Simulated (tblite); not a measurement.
# GFN1-xTB run of NbNH2SF2 (SMILES [NH2][Nb]([F])([F])=[S])

What is the vertical ionisation energy of NbNH2SF2 at GFN1-xTB? 

The calculation is run with tblite 0.8.0.

8 further runs of the same task are left out: 8 set aside as unsound or not needed.

**1. Starting point**

The species is NbNH2SF2 (7 atoms), meant as a singlet with charge 0. SMILES: `[NH2][Nb]([F])([F])=[S]`. Geometry: relaxed at PBE0-D4/def2-TZVP. This is one conformer, not always the lowest.

Bond lengths: N1–Nb2 1.938 Å, Nb2–F3 1.864 Å, Nb2–F4 1.864 Å, Nb2–S5 2.135 Å, N1–H6 1.009 Å, N1–H7 1.013 Å. Angles: N1–Nb2–F3 109.8°, N1–Nb2–F4 109.7°, N1–Nb2–S5 104.9°, F3–Nb2–F4 109.6°, F3–Nb2–S5 111.4°, F4–Nb2–S5 111.4°, Nb2–N1–H6 126.9°, Nb2–N1–H7 122.1°, H6–N1–H7 111.0°.

**2. Energy and forces at GFN1-xTB**

The input, job.py:

```python
"""GFN1-xTB energy and gradient"""
import json
import numpy as np
from tblite.interface import Calculator

symbols = ["N", "Nb", "F", "F", "S", "H", "H"]
numbers = np.array([7, 41, 9, 9, 16, 1, 1])
positions = np.array([  # bohr
    [-1.554678, 1.146497, 1.146497],
    [0.943918, -0.828078, -0.662538],
    [3.221416, -2.245184, 1.619873],
    [-0.651578, -3.385255, -2.484612],
    [2.768071, 1.804688, -3.114647],
    [-1.898419, 3.011657, 0.952989],
    [-2.713080, 0.367741, 2.455888],
])

tb = Calculator("GFN1-xTB", numbers, positions, charge=0, uhf=0)
tb.set("verbosity", 0)
tb.set("accuracy", 0.1)
tb.add("spin-polarization", 1.0)
sp = tb.singlepoint()

print(f"Energy: {sp.get('energy') * 2625.4996:.8f} kJ/mol")
eps = np.atleast_2d(sp.get("orbital-energies")) * 27.211386
occ = np.atleast_2d(sp.get("orbital-occupations"))
filled = occ.sum(axis=0) if eps.shape[0] == 1 else occ[0]
homo = np.nonzero(filled > 0.5)[0].max()
print("  MO   occupation   energy/eV")
for i in range(max(0, homo - 4), min(eps.shape[1], homo + 5)):
    print(f"{i + 1:4d} {filled[i]:10.4f} {eps[0, i]:12.4f}")
mu = sp.get("dipole") * 2.541746
print(f"dipole: {np.linalg.norm(mu):.4f} D, components " + " ".join(f"{c:.4f}" for c in mu))
q = sp.get("charges")
g = sp.get("gradient")
print("atom     charge      dE/dx        dE/dy        dE/dz   (Eh/bohr)")
for i, s in enumerate(symbols):
    print(f"{s:<2}{i + 1:<3} {q[i]:9.4f} {g[i, 0]:12.7f} {g[i, 1]:12.7f} {g[i, 2]:12.7f}")
print(f"gradient norm {np.linalg.norm(g):.6f} Eh/bohr")
out = {k: np.asarray(sp.get(k)).tolist() for k in ("energy", "gradient", "charges", "dipole", "orbital-energies", "orbital-occupations")}
out.update(symbols=symbols, positions=(positions * 0.529177210903).tolist())
json.dump(out, open("results.json", "w"))
```

The run is started by

```sh
$ python job.py
```

The log of the run:

```text
Energy: -53191.15974096 kJ/mol
  MO   occupation   energy/eV
  12     1.0000     -12.8817
  13     1.0000     -11.6407
  14     1.0000     -11.4287
  15     1.0000     -11.2540
  16     1.0000     -11.2003
  17     0.0000      -9.0057
  18     0.0000      -8.7526
  19     0.0000      -7.8070
  20     0.0000      -7.5364
dipole: 4.5729 D, components -3.3402 1.5161 2.7306
atom     charge      dE/dx        dE/dy        dE/dz   (Eh/bohr)
N 1     -0.5910   -0.0137750    0.0087004    0.0105779
Nb2      1.3446    0.0172000    0.0298196   -0.0245117
F 3     -0.4544    0.0106065   -0.0104649    0.0121920
F 4     -0.4544   -0.0079014   -0.0159137   -0.0074176
S 5     -0.2883   -0.0067452   -0.0108241    0.0093728
H 6      0.2179    0.0017125    0.0007232   -0.0018162
H 7      0.2255   -0.0010974   -0.0020405    0.0016028
gradient norm 0.056301 Eh/bohr
```

Run time: 0.28 s. Hardware: 1 thread of Intel Xeon at 2.70GHz, shared host.

**3. The doublet cation**

The input, input.xyz:

```xyz
7
start geometry
N     -0.822700     0.606700     0.606700
Nb     0.499500    -0.438200    -0.350600
F      1.704700    -1.188100     0.857200
F     -0.344800    -1.791400    -1.314800
S      1.464800     0.955000    -1.648200
H     -1.004600     1.593700     0.504300
H     -1.435700     0.194600     1.299600
```

The input, calc.py:

```python
import json
import numpy as np
from tblite.interface import Calculator
from tblite.interface import symbols_to_numbers

symbols = list(map(str, np.loadtxt("input.xyz", skiprows=2, usecols=0, dtype=str, ndmin=1)))
numbers = np.array(symbols_to_numbers(symbols))
positions = np.loadtxt("input.xyz", skiprows=2, usecols=(1, 2, 3), ndmin=2) / 0.5291772

xtb = Calculator("GFN1-xTB", numbers, positions, charge=1, uhf=1)
xtb.set("verbosity", 0)
xtb.set("accuracy", 0.1)
xtb.add("spin-polarization", 1.0)
res = xtb.singlepoint()

print(f"total energy: {res.get('energy') * 2625.4996:.8f} kJ/mol")
eps = np.atleast_2d(res.get("orbital-energies")) * 27.211386
occ = np.atleast_2d(res.get("orbital-occupations"))
filled = occ.sum(axis=0) if eps.shape[0] == 1 else occ[0]
homo = np.nonzero(filled > 0.5)[0].max()
print(f"HOMO {eps[0, homo]:.4f} eV")
if homo + 1 < eps.shape[1]:
    print(f"LUMO {eps[0, homo + 1]:.4f} eV, gap {eps[0, homo + 1] - eps[0, homo]:.4f} eV")
mu = res.get("dipole") * 2.541746
print(f"|mu|: {np.linalg.norm(mu):.4f} D, components " + " ".join(f"{c:.4f}" for c in mu))
q = res.get("charges")
g = res.get("gradient")
print("atom     charge      dE/dx        dE/dy        dE/dz   (Eh/bohr)")
for i, s in enumerate(symbols):
    print(f"{s:<2}{i + 1:<3} {q[i]:9.4f} {g[i, 0]:12.7f} {g[i, 1]:12.7f} {g[i, 2]:12.7f}")
print(f"gradient norm {np.linalg.norm(g):.6f} Eh/bohr")
out = {k: np.asarray(res.get(k)).tolist() for k in ("energy", "gradient", "charges", "dipole", "orbital-energies", "orbital-occupations")}
out.update(symbols=symbols, positions=(positions * 0.529177210903).tolist())
json.dump(out, open("results.json", "w"))
```

The run is started by

```sh
$ python calc.py
```

The log of the run:

```text
total energy: -51820.18774732 kJ/mol
HOMO -17.6606 eV
LUMO -15.0503 eV, gap 2.6103 eV
|mu|: 2.2467 D, components -0.9946 1.9775 0.3845
atom     charge      dE/dx        dE/dy        dE/dz   (Eh/bohr)
N 1     -0.4958   -0.0126294    0.0079167    0.0097144
Nb2      1.7513    0.0209976    0.0733974   -0.0401950
F 3     -0.3733    0.0220367   -0.0180670    0.0230490
F 4     -0.3733   -0.0152045   -0.0290300   -0.0164149
S 5     -0.0643   -0.0201258   -0.0299583    0.0273096
H 6      0.2723    0.0031683   -0.0028470   -0.0021989
H 7      0.2831    0.0017570   -0.0014117   -0.0012643
gradient norm 0.111915 Eh/bohr
```

Wall time 0.33 s (1 thread of Intel Xeon at 2.70GHz, shared host).

**4. What came out**

Level: GFN1-xTB.

| quantity | value |
| --- | --- |
| singlet NbNH2SF2: total energy | -20.25944 Eh |
| singlet NbNH2SF2: dipole moment | 4.57 D |
| singlet NbNH2SF2: HOMO energy | -11.20 eV |
| singlet NbNH2SF2: LUMO energy | -9.01 eV |
| singlet NbNH2SF2: HOMO–LUMO gap | 2.19 eV |
| singlet NbNH2SF2: largest force on an atom | 2.173 eV/Å |
| doublet cation: total energy | -19.73727 Eh |
| doublet cation: HOMO energy (as the program lists it) | -17.66 eV |
| doublet cation: LUMO energy (as the program lists it) | -15.05 eV |
| doublet cation: largest force on an atom | 4.437 eV/Å |
| vertical ionisation energy (to the doublet cation) | 14.209 eV |

The vertical ionisation energy comes to 14.21 eV (328 kcal/mol). The largest force (singlet NbNH2SF2) is 2.17 eV/Å: the shape isn't a stationary point for this species at this level. No empirical shift is applied, and without it xTB methods put this difference several eV too high.
